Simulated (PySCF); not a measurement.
# C6H9NO2: a tour of settings

Which settings matter for C6H9NO2 (`CN(C)c1ccc(O)o1`), and how do bad ones show?

The runs use PySCF 2.14.0, with density-fitted response routines of our own; the level of theory stands in each step. All values are computed, except where a source is named. Atoms count from 0, in the outputs and in this text.

**1. The molecule as given**

18 atoms, charge 0, multiplicity 1; geometry from: GFN2-xTB.

Bonds of the start (Å): C0–N1 1.45, N1–C2 1.45, N1–C3 1.38, C3–C4 1.36, C4–C5 1.43, C5–C6 1.35, C6–O7 1.35, C6–O8 1.36, O8–C3 1.36, C0–H9 1.09, C0–H10 1.10, C0–H11 1.09, C2–H12 1.09, C2–H13 1.09, C2–H14 1.10, C4–H15 1.07, C5–H16 1.07, O7–H17 0.96.

**2. Nuclear shieldings: PBE0/pcSseg-1**

What the job is given:

```
{"job": {"kind": "nmr", "xc": "PBE0", "basis": "pcSseg-1"}, "charge": 0, "multiplicity": 1}
C     -2.063700    -0.888837     0.284499
N     -1.145647     0.227259     0.247192
C     -1.556505     1.317950    -0.610971
C      0.196316    -0.111693     0.215823
C      0.858856    -1.249044     0.567844
C      2.251358    -0.971362     0.418100
C      2.327161     0.307384    -0.015286
O      3.389792     1.081161    -0.324225
O      1.087619     0.853568    -0.149979
H     -3.070421    -0.502872     0.436004
H     -2.047078    -1.481777    -0.639452
H     -1.808235    -1.534305     1.121977
H     -2.550964     1.643909    -0.307508
H     -0.862815     2.146471    -0.489572
H     -1.585725     1.031827    -1.670692
H      0.439282    -2.175109     0.898311
H      3.068592    -1.633902     0.606192
H      3.063355     1.945690    -0.599913
```

Method: GIAO PBE0/pcSseg-1 NMR shielding, non-relativistic, gas phase.

Command:

```sh
> OMP_NUM_THREADS=1 python probes_run.py task.json out
```

This one command runs all jobs of the session in turn.

Log:

```text
coarse grid: 15336 points
cycle   1  E = -438.4843819807  dE =  1.751e+00  |g| = 7.409e-01  |ddm| = 3.954e+00
cycle   2  E = -438.4191903141  dE =  6.519e-02  |g| = 9.486e-01  |ddm| = 1.111e+00
cycle   3  E = -438.5908531427  dE = -1.717e-01  |g| = 1.181e-01  |ddm| = 6.712e-01
cycle   4  E = -438.5934894626  dE = -2.636e-03  |g| = 5.975e-02  |ddm| = 1.643e-01
cycle   5  E = -438.5942194123  dE = -7.299e-04  |g| = 1.625e-02  |ddm| = 5.716e-02
cycle   6  E = -438.5942729453  dE = -5.353e-05  |g| = 3.509e-03  |ddm| = 1.492e-02
cycle   7  E = -438.5942755700  dE = -2.625e-06  |g| = 8.466e-04  |ddm| = 3.397e-03
final grid: 149008 points
cycle   8  E = -438.6659506379  dE = -4.062e-05  |g| = 1.321e-02  |ddm| = 3.864e-02
cycle   9  E = -438.6659092822  dE =  4.136e-05  |g| = 1.982e-02  |ddm| = 2.190e-02
cycle  10  E = -438.6659840464  dE = -7.476e-05  |g| = 2.259e-03  |ddm| = 1.395e-02
cycle  11  E = -438.6659852201  dE = -1.174e-06  |g| = 3.579e-04  |ddm| = 2.134e-03
cycle  12  E = -438.6659852409  dE = -2.077e-08  |g| = 1.726e-04  |ddm| = 3.830e-04
cycle  13  E = -438.6659852472  dE = -6.285e-09  |g| = 4.441e-05  |ddm| = 1.598e-04
cycle  14  E = -438.6659852476  dE = -3.760e-10  |g| = 1.726e-05  |ddm| = 5.269e-05
converged SCF energy = -438.6659852476

GIAO shielding tensors (ppm)
atom      isotropic    diamagn.    paramagn.     s11        s22        s33       span
  0 C      146.639     246.778    -100.140    122.228    131.977    185.711     63.484
  1 N      202.102     328.448    -126.346    154.324    187.605    264.377    110.053
  2 C      147.072     247.255    -100.183    125.340    131.558    184.319     58.979
  3 C       32.818     252.598    -219.780    -38.332     54.604     82.181    120.513
  4 C       98.239     254.086    -155.846     38.321     95.932    160.465    122.144
  5 C      100.743     255.177    -154.434     46.379     95.147    160.704    114.325
  6 C       28.471     254.811    -226.339    -42.544     57.630     70.329    112.873
  7 O      236.543     384.970    -148.427    193.548    241.727    274.352     80.804
  8 O       72.578     407.244    -334.666      4.869     41.731    171.135    166.266
  9 H       29.238      29.790      -0.552     24.531     27.400     35.784     11.253
 10 H       29.368      30.442      -1.074     25.965     26.711     35.427      9.462
 11 H       28.736      30.814      -2.078     24.045     27.123     35.040     10.995
 12 H       29.284      30.198      -0.914     24.816     27.200     35.835     11.019
 13 H       28.127      31.469      -3.342     22.423     28.181     33.778     11.355
 14 H       29.332      30.697      -1.365     26.031     26.197     35.768      9.737
 15 H       26.601      33.796      -7.195     22.714     27.268     29.822      7.107
 16 H       26.441      30.811      -4.371     23.255     26.660     29.406      6.151
 17 H       27.745      32.097      -4.352     19.323     26.785     37.127     17.804
```

It took 25 s on 1 thread of Arm Neoverse V2, shared host; peak memory 0.86 GiB.

Shifts follow as δ = σ(reference) − σ, with reference shieldings (ppm) from runs at the same level and on the same kind of geometry: ¹H TMS 31.72, ¹³C TMS 186.9, ¹⁵N NH3 267.7, ¹⁷O H2O 336.1. The references are single molecules in the gas phase, so shifts against H2O, NH3, PH3, H3PO4 or CFCl3 are not on the usual liquid scales and can be off by tens of ppm. Atoms listed in one row are averaged.

| atoms | environment | σ (ppm) | δ (ppm) | δ scaled to CDCl3 |
| --- | --- | --- | --- | --- |
| C6 | aromatic carbon bearing oxygen | 28.5 | 158.5 | 152.7 |
| C3 | aromatic carbon bearing nitrogen | 32.8 | 154.1 | 148.5 |
| C4 | aromatic CH | 98.2 | 88.7 | 84.6 |
| C5 | aromatic CH | 100.7 | 86.2 | 82.2 |
| C0, C2 | methyl carbon bonded to N | 146.9 | 40.1 | 37.2 |
| H16 | hydrogen on an aromatic CH | 26.44 | 5.28 | 5.08 |
| H15 | hydrogen on an aromatic CH | 26.60 | 5.12 | 4.93 |
| H17 | hydrogen on a phenol-type oxygen | 27.75 | 3.97 | – |
| H9, H10, H11, H12, H13, H14 | hydrogen on a methyl carbon bonded to N | 29.01 | 2.70 | 2.65 |
| N1 | aniline-type nitrogen | 202.1 | 65.6 | – |
| O8 | aromatic ring oxygen | 72.6 | 263.5 | – |
| O7 | phenol-type oxygen | 236.5 | 99.5 | – |

The scaled column applies a straight-line fit of computed shieldings to shifts measured in CDCl3 (root-mean-square error 0.16 ppm for H, 1.9 ppm for C).

The run also stored atomic charges by several schemes (e):

| atoms | Mulliken | IAO | Hirshfeld | ESP fit |
| --- | --- | --- | --- | --- |
| C0, C2 | -0.09 | -0.30 | -0.07 | -0.32 |
| N1 | -0.67 | -0.20 | -0.08 | -0.20 |
| C3 | 0.51 | 0.24 | 0.09 | 0.43 |
| C4 | -0.18 | -0.29 | -0.13 | -0.55 |
| C5 | -0.17 | -0.27 | -0.13 | -0.30 |
| C6 | 0.43 | 0.34 | 0.11 | 0.33 |
| O7 | -0.39 | -0.47 | -0.19 | -0.53 |
| O8 | -0.46 | -0.29 | -0.08 | -0.23 |

Mayer bond orders: C0–N1 0.98, N1–C2 0.97, N1–C3 0.98, C3–C4 1.59, C4–C5 1.19, C5–C6 1.62, C6–O7 1.07, C6–O8 1.03, O8–C3 0.99.

Ring of atoms C3, C4, C5, C6, O8: NICS(0) -11.2, NICS(1) -7.7, NICS(1)zz -18.0 ppm (means of both faces).

**3. Excited states and response: PBE0/def2-SVPD**

Same as in step 2 but for these lines:

```diff
@@ -1,2 +1,2 @@
-{"job": {"kind": "nmr", "xc": "PBE0", "basis": "pcSseg-1"}, "charge": 0, "multiplicity": 1}
+{"job": {"kind": "uv", "xc": "PBE0", "basis": "def2-SVPD", "nstates": 6, "ntriplets": 2}, "charge": 0, "multiplicity": 1}
 C     -2.063700    -0.888837     0.284499
```

Level: TDDFT PBE0/def2-SVPD, vertical, gas phase, core orbitals frozen in the response.

Log:

```text
coarse grid: 15336 points
cycle   1  E = -438.2503883311  dE =  1.665e+00  |g| = 7.069e-01  |ddm| = 8.878e+00
cycle   2  E = -438.1794763330  dE =  7.091e-02  |g| = 9.277e-01  |ddm| = 2.401e+00
cycle   3  E = -438.3529553645  dE = -1.735e-01  |g| = 1.154e-01  |ddm| = 1.590e+00
cycle   4  E = -438.3554846148  dE = -2.529e-03  |g| = 6.015e-02  |ddm| = 3.993e-01
cycle   5  E = -438.3562423608  dE = -7.577e-04  |g| = 1.530e-02  |ddm| = 1.221e-01
cycle   6  E = -438.3562914000  dE = -4.904e-05  |g| = 3.611e-03  |ddm| = 3.593e-02
cycle   7  E = -438.3562943289  dE = -2.929e-06  |g| = 9.230e-04  |ddm| = 8.724e-03
final grid: 149008 points
cycle   8  E = -438.4262202830  dE = -5.359e-05  |g| = 1.229e-02  |ddm| = 2.359e-01
cycle   9  E = -438.4261807297  dE =  3.955e-05  |g| = 1.865e-02  |ddm| = 4.936e-02
cycle  10  E = -438.4262512138  dE = -7.048e-05  |g| = 2.167e-03  |ddm| = 2.791e-02
cycle  11  E = -438.4262523503  dE = -1.136e-06  |g| = 3.638e-04  |ddm| = 5.100e-03
cycle  12  E = -438.4262523733  dE = -2.303e-08  |g| = 1.786e-04  |ddm| = 1.128e-03
cycle  13  E = -438.4262523801  dE = -6.774e-09  |g| = 4.823e-05  |ddm| = 3.921e-04
cycle  14  E = -438.4262523805  dE = -4.491e-10  |g| = 1.997e-05  |ddm| = 1.314e-04
converged SCF energy = -438.4262523805

Static polarisability (au): isotropic 88.043, principal 60.827 91.431 111.870

Singlet excitations
state   eV       nm        f      main configurations
  1   4.2765    289.9   0.00831   H->L 0.98
  2   4.7502    261.0   0.04481   H->L+1 0.95
  3   5.3278    232.7   0.15647   H->L+2 0.78, H->L+3 0.17
  4   5.4856    226.0   0.05809   H->L+3 0.74, H->L+2 0.18
  5   5.7256    216.5   0.01808   H->L+4 0.87
  6   5.9852    207.2   0.00582   H->L+5 0.85, H->L+7 0.09

Triplet excitations (Tamm-Dancoff, eV): 3.5952 4.2099
```

Run time: 42 s. Hardware: 1 thread of Arm Neoverse V2, shared host; peak memory 1.1 GiB.

The orbitals next to the gap, with their largest atomic shares:

| orbital | eV | atoms |
| --- | --- | --- |
| HOMO−3 | -10.53 | C2 21 %, C0 17 %, O8 15 % |
| HOMO−2 | -8.24 | O8 23 %, N1 17 %, C4 16 % |
| HOMO−1 | -7.53 | C5 25 %, N1 18 %, C4 13 % |
| HOMO | -4.92 | N1 20 %, C4 16 %, C6 16 % |
| LUMO | 0.40 | O7 22 %, H17 14 %, O8 14 % |
| LUMO+1 | 0.76 | C0 16 %, O7 12 %, C2 8 % |
| LUMO+2 | 1.18 | C6 14 %, C3 13 %, O8 12 % |

With each of the 6 states as a Gaussian band of 0.4 eV half-width at 1/e, the curve within the window shown has maxima at 231 nm (ε 8,900) L/(mol cm). Beyond the last state computed it falls off for lack of states. The curve at chosen wavelengths:

(nm, ε (L/mol/cm)): (197, 302), (203, 898), (208, 1913), (214, 3938), (219, 6057), (225, 8212), (230, 8941), (236, 8309), (241, 6976), (247, 5230), (253, 3867), (258, 3091), (264, 2442), (269, 2020), (275, 1583), (280, 1267), (286, 949), (292, 700), (297, 538), (303, 388), (308, 291), (314, 201), (319, 145), (325, 95), (330, 65), (336, 40)

Ground-state properties from the same run:

| property | computed |
| --- | --- |
| dipole moment (D) | 2.34 |
| polarisability (Å³) | 13.05 |
| HOMO–LUMO gap (eV) | 5.32 |
| −ε(HOMO) (eV) | 4.92 |

**4. Excited states and response: PBE00/def2-SVPD**

What the job is given:

```
{"job": {"kind": "uv", "xc": "PBE00", "basis": "def2-SVPD", "nstates": 6, "ntriplets": 2, "tda": false, "scf": {"max_cycle": 74}}, "charge": 0, "multiplicity": 1}
C     -2.682810    -1.155488     0.369849
N     -1.489341     0.295437     0.321350
C     -2.023456     1.713335    -0.794262
C      0.255211    -0.145201     0.280570
C      1.116513    -1.623757     0.738197
C      2.926765    -1.262771     0.543530
C      3.025309     0.399599    -0.019872
O      4.406730     1.405509    -0.421492
O      1.413905     1.109638    -0.194973
H     -3.991547    -0.653734     0.566805
H     -2.661201    -1.926310    -0.831288
H     -2.350706    -1.994596     1.458570
H     -3.316253     2.137082    -0.399760
H     -1.121660     2.790412    -0.636444
H     -2.061442     1.341375    -2.171900
H      0.571067    -2.827642     1.167804
H      3.989170    -2.124073     0.788050
H      3.982362     2.529397    -0.779887
```

Level: PBE00/def2-SVPD.

Log:

```text
KeyError: "LibXCFunctional: name 'PBE00' not found."
```

Wall time 0.22 s (1 thread of Arm Neoverse V2, shared host).

**What went wrong.** No functional is called PBE00: the name is misspelt. Besides, the coordinates were scaled in this input. The remedy is to type the name correctly, and undo the other change.

**5. J couplings: LC-wPBE/pcSseg-1**

What the job is given:

```
{"job": {"kind": "j", "xc": "LC-wPBE", "basis": "pcSseg-1", "scf": {"conv": 1e-07, "guess": "huckel"}}, "charge": 0, "multiplicity": 1}
C     -2.063700    -0.888837     0.284499
N     -1.145647     0.227259     0.247192
C     -1.556505     1.317950    -0.610971
C      0.196316    -0.111693     0.215823
C      0.858856    -1.249044     0.567844
C      2.251358    -0.971362     0.418100
C      2.327161     0.307384    -0.015286
O      3.389792     1.081161    -0.324225
O      1.087619     0.853568    -0.149979
H     -3.070421    -0.502872     0.436004
H     -2.047078    -1.481777    -0.639452
H     -1.808235    -1.534305     1.121977
H     -2.550964     1.643909    -0.307508
H     -0.862815     2.146471    -0.489572
H     -1.585725     1.031827    -1.670692
H      0.439282    -2.175109     0.898311
H      3.068592    -1.633902     0.606192
H      3.063355     1.945690    -0.599913
```

With the program's defaults for keys left out, this is: LC-wPBE/pcSseg-1 indirect spin-spin coupling, non-relativistic, gas phase.

Log:

```text
final grid: 149008 points
cycle   1  E = -437.4959905799  dE = -2.542e+00  |g| = 2.701e+00  |ddm| = 4.107e+00
cycle   2  E = -437.9563191586  dE = -4.603e-01  |g| = 2.292e+00  |ddm| = 2.740e+00
cycle   3  E = -438.8758350908  dE = -9.195e-01  |g| = 2.871e-01  |ddm| = 1.259e+00
cycle   4  E = -438.8882153565  dE = -1.238e-02  |g| = 1.134e-01  |ddm| = 2.312e-01
cycle   5  E = -438.8905879541  dE = -2.373e-03  |g| = 2.987e-02  |ddm| = 1.072e-01
cycle   6  E = -438.8907879274  dE = -2.000e-04  |g| = 8.053e-03  |ddm| = 2.583e-02
cycle   7  E = -438.8908065049  dE = -1.858e-05  |g| = 2.427e-03  |ddm| = 1.159e-02
cycle   8  E = -438.8908085215  dE = -2.017e-06  |g| = 1.056e-03  |ddm| = 3.738e-03
cycle   9  E = -438.8908090102  dE = -4.887e-07  |g| = 3.070e-04  |ddm| = 1.837e-03
cycle  10  E = -438.8908090765  dE = -6.626e-08  |g| = 1.084e-04  |ddm| = 8.164e-04
converged SCF energy = -438.8908090765

Indirect spin-spin couplings (Hz)
  i      j    bonds     total        FC       PSO       DSO        SD
  0 C    9 H    1    139.074   137.533     0.765     0.776         -
  0 C   10 H    1    137.095   135.549     0.743     0.803         -
  0 C   11 H    1    139.195   137.668     0.724     0.803         -
  0 C   12 H    3      1.675     1.700    -0.036     0.012         -
  0 C   13 H    3      8.106     8.211     0.416    -0.520         -
  0 C   14 H    3      1.249     1.292     0.011    -0.054         -
  0 C   15 H    4      0.282     0.241    -0.182     0.223         -
  1 N    9 H    2     -0.274    -0.103    -0.174     0.002         -
  1 N   10 H    2      1.154     1.281    -0.165     0.037         -
  1 N   11 H    2     -0.011     0.149    -0.158    -0.002         -
  1 N   12 H    2     -0.902    -0.738    -0.164     0.000         -
  1 N   13 H    2      0.454     0.644    -0.178    -0.011         -
  1 N   14 H    2      1.009     1.126    -0.151     0.033         -
  1 N   15 H    3      0.902     0.801     0.085     0.016         -
  1 N   16 H    4     -0.328    -0.376    -0.094     0.143         -
  2 C    9 H    3      2.477     2.487    -0.074     0.064         -
  2 C   10 H    3      0.499     0.551     0.047    -0.099         -
  2 C   11 H    3      7.833     7.941     0.408    -0.516         -
  2 C   12 H    1    138.952   137.404     0.761     0.787         -
  2 C   13 H    1    140.711   139.226     0.639     0.847         -
  2 C   14 H    1    136.345   134.755     0.769     0.821         -
  2 C   15 H    4     -0.580    -0.520     0.265    -0.326         -
  2 C   16 H    5      0.374     0.431     0.251    -0.308         -
  3 C    9 H    3     10.391    10.466     0.326    -0.400         -
  3 C   10 H    3      0.359     0.409    -0.178     0.128         -
  3 C   11 H    3      0.941     1.078    -0.367     0.230         -
  3 C   12 H    3      6.131     6.196     0.343    -0.408         -
  3 C   13 H    3      1.426     1.551    -0.307     0.182         -
  3 C   14 H    3     -0.643    -0.625    -0.062     0.044         -
  3 C   15 H    2      1.502     2.822    -1.122    -0.198         -
  3 C   16 H    3      7.176     7.241     0.404    -0.469         -
  3 C   17 H    4     -0.815    -0.517     0.040    -0.338         -
  4 C   10 H    4      0.658     0.700    -0.160     0.117         -
  4 C   11 H    4      0.661     0.645    -0.342     0.357         -
  4 C   12 H    4      0.241     0.288     0.306    -0.353         -
  4 C   14 H    4      1.155     1.193     0.164    -0.201         -
  4 C   15 H    1    161.158   159.478     0.614     1.066         -
  4 C   16 H    2     -0.050     0.521    -0.236    -0.335         -
  4 C   17 H    4      0.650     0.842     0.276    -0.468         -
  5 C   10 H    5     -0.378    -0.331     0.093    -0.140         -
  5 C   11 H    5     -0.199    -0.161     0.078    -0.116         -
  5 C   12 H    5      0.286     0.361     0.242    -0.317         -
  5 C   13 H    5     -0.170    -0.090     0.177    -0.256         -
  5 C   14 H    5     -0.834    -0.764     0.138    -0.209         -
  5 C   15 H    2     -0.570     0.027    -0.297    -0.300         -
  5 C   16 H    1    164.352   162.802     0.545     1.006         -
  5 C   17 H    3      3.759     4.177     0.316    -0.734         -
  6 C    9 H    5      0.236     0.298     0.230    -0.292         -
  6 C   10 H    5      0.195     0.267     0.099    -0.172         -
  6 C   14 H    5      0.787     0.827     0.117    -0.157         -
  6 C   15 H    3      8.507     8.533     0.439    -0.466         -
  6 C   16 H    2     -0.976     0.297    -1.031    -0.241         -
  6 C   17 H    2     -3.706    -3.292    -0.039    -0.375         -
  7 O   15 H    4     -0.639    -0.774    -0.093     0.227         -
  7 O   16 H    3      1.177     0.932     0.181     0.064         -
  7 O   17 H    1    -79.954   -68.827   -10.734    -0.393         -
  8 O    9 H    4     -0.964    -1.024    -0.115     0.175         -
  8 O   11 H    4      0.225     0.105    -0.030     0.150         -
  8 O   12 H    4     -0.617    -0.680    -0.066     0.129         -
  8 O   13 H    4     -0.182    -0.078     0.250    -0.354         -
  8 O   14 H    4      0.202     0.214     0.055    -0.066         -
  8 O   15 H    3     -1.646    -1.837    -0.118     0.309         -
  8 O   16 H    3     -1.729    -1.883    -0.166     0.320         -
  8 O   17 H    3     -0.659    -0.972     0.524    -0.211         -
  9 H   10 H    2    -12.144   -11.983     2.206    -2.367         -
  9 H   11 H    2    -15.184   -14.994     2.197    -2.387         -
  9 H   13 H    4      0.347     0.597     1.332    -1.581         -
  9 H   14 H    4      0.181     0.308     0.321    -0.448         -
  9 H   16 H    6     -0.208    -0.029     0.920    -1.099         -
 10 H   11 H    2    -12.182   -12.044     2.146    -2.284         -
 10 H   12 H    4      0.178     0.365     0.687    -0.874         -
 10 H   13 H    4     -0.837    -0.559     1.464    -1.742         -
 10 H   14 H    4      0.302     0.219    -0.760     0.843         -
 10 H   15 H    5     -0.416    -0.506    -0.623     0.713         -
 10 H   17 H    7     -0.159    -0.017     0.554    -0.695         -
 11 H   12 H    4      0.296     0.543     1.225    -1.472         -
 11 H   13 H    4      0.944     1.200     1.630    -1.886         -
 11 H   14 H    4     -0.966    -0.678     1.524    -1.812         -
 11 H   17 H    7     -0.180    -0.013     0.710    -0.877         -
 12 H   13 H    2    -15.225   -15.060     2.140    -2.305         -
 12 H   14 H    2    -11.616   -11.469     2.195    -2.342         -
 13 H   14 H    2    -12.861   -12.751     2.048    -2.158         -
 13 H   15 H    5     -0.371    -0.115     1.152    -1.408         -
 14 H   15 H    5     -0.771    -0.590     0.732    -0.913         -
 15 H   16 H    3      2.915     3.079     0.650    -0.814         -
 16 H   17 H    4     -0.490    -0.009     2.160    -2.641         -
```

It took 39 s on 1 thread of Arm Neoverse V2, shared host; peak memory 0.98 GiB.

This basis has no tight s functions, so the Fermi-contact terms are rough.

Couplings of 1 Hz or more over one to four bonds, nine at most for each number, with means over like pairs (isotopes 13C, 1H, 15N, 17O):

| pair | bonds | J (Hz) | Fermi contact (Hz) | dihedral (°) |
| --- | --- | --- | --- | --- |
| C5–H16 | 1 | 164.4 | 162.8 | – |
| C4–H15 | 1 | 161.2 | 159.5 | – |
| C0–H9 | 1 | 138.6 | 137.0 | – |
| O7–H17 | 1 | -80.0 | -68.8 | – |
| H9–H10 | 2 | -13.2 | -13.1 | – |
| C6–H17 | 2 | -3.7 | -3.3 | – |
| C3–H15 | 2 | 1.5 | 2.8 | – |
| C6–H15 | 3 | 8.5 | 8.5 | -180 |
| C3–H16 | 3 | 7.2 | 7.2 | 180 |
| C5–H17 | 3 | 3.8 | 4.2 | 180 |
| C0–H12 | 3 | 3.6 | 3.7 | – |
| C3–H9 | 3 | 3.1 | 3.2 | – |
| H15–H16 | 3 | 2.9 | 3.1 | 0 |
| O8–H16 | 3 | -1.7 | -1.9 | 180 |
| O8–H15 | 3 | -1.6 | -1.8 | -180 |
| O7–H16 | 3 | 1.2 | 0.9 | 0 |

Means hide unlike values in this fixed geometry: C0–H12 from 0.5 to 8.1 Hz; C3–H9 from -0.6 to 10.4 Hz. They hold only if the pairs exchange fast.

The spin-dipole term was not solved, so all couplings lack that part.

The response was solved for the nuclei of H alone, so couplings that need other nuclei can be missing.

Quadrupole couplings from the field gradients of the same density:

| atom | isotope | eQq/h (MHz) | η |
| --- | --- | --- | --- |
| O7 | 17O | -11.1 | 0.98 |
| O8 | 17O | -9.509 | 0.39 |
| N1 | 14N | -6.503 | 0.07 |

Joined with the shifts from before (PBE0/pcSseg-1, scaled to CDCl3 for protons on carbon, raw for the others), the couplings predict the line list below for 300 MHz.

¹H NMR δ 5.08 (d, J = 2.9 Hz, 1H), 4.93 (d, J = 2.9 Hz, 1H), 3.97 (br s, 1H), 2.65 (s, 6H).

(Continued in part 2 of 2.)
